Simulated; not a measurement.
# CsBa3: the cost of one run

Method: DFT PBE, scalar-relativistic, plane waves, PAW.

## Step 1: The system as given

Symmetry: Pm-3m, No. 221, cubic system. The conventional cell has a = 6.604 Å, b = 6.604 Å, c = 6.604 Å, α = 90.00°, β = 90.00°, γ = 90.00°.

As a file:

```cif
data_structure
_symmetry_space_group_name_H-M 'Pm-3m'
_symmetry_Int_Tables_number 221
_cell_length_a 6.6044
_cell_length_b 6.6044
_cell_length_c 6.6044
_cell_angle_alpha 90.000
_cell_angle_beta 90.000
_cell_angle_gamma 90.000
_cell_volume 288.07
loop_
_atom_site_label
_atom_site_type_symbol
_atom_site_symmetry_multiplicity
_atom_site_Wyckoff_symbol
_atom_site_fract_x
_atom_site_fract_y
_atom_site_fract_z
_atom_site_occupancy
Cs1 Cs 1 a 0.00000 0.00000 0.00000 1
Ba1 Ba 3 c 0.00000 0.50000 0.50000 1
```

The structure comes from the Materials Project (structure only).

## Step 2: A distortion of lower symmetry

The change: strain xx, yy, zz, yz, xz, xy = +7.2, +7.2, -1.8, +0.0, +0.0, +0.0 %.

The input, input.yaml:

```yaml
crystal:
  lattice:
    - [7.0776402259, 0.0, 0.0]
    - [0.0, 7.0776402259, 0.0]
    - [0.0, 0.0, 6.4832468359]
  atoms:
    - { symbol: Cs, position: [0.0, 0.0, 0.0] }
    - { symbol: Ba, position: [0.0, 0.5, 0.5] }
    - { symbol: Ba, position: [0.5, 0.0, 0.5] }
    - { symbol: Ba, position: [0.5, 0.5, 0.0] }
basis:
  ecutwfc: 420
kpoints:
  mp_grid: { grid: [6, 6, 6] }
hamiltonian:
  xc: pbe
scf:
  occupations: { method: gaussian, width: 0.1 }
output:
  forces: true
  stress: true
  eigenvalues: true
```

Launch:

```sh
$ dft run input.yaml --threads 1 --pin off --max-ram 1331MiB --backend cpu --events-out ev --progress --plain --runs-dir out
```

**Question.** How long does this run take on 1 thread of an x86-64 CPU, shared host, and how much memory does it need?

About 46 s, with a peak of 0.64 GiB.
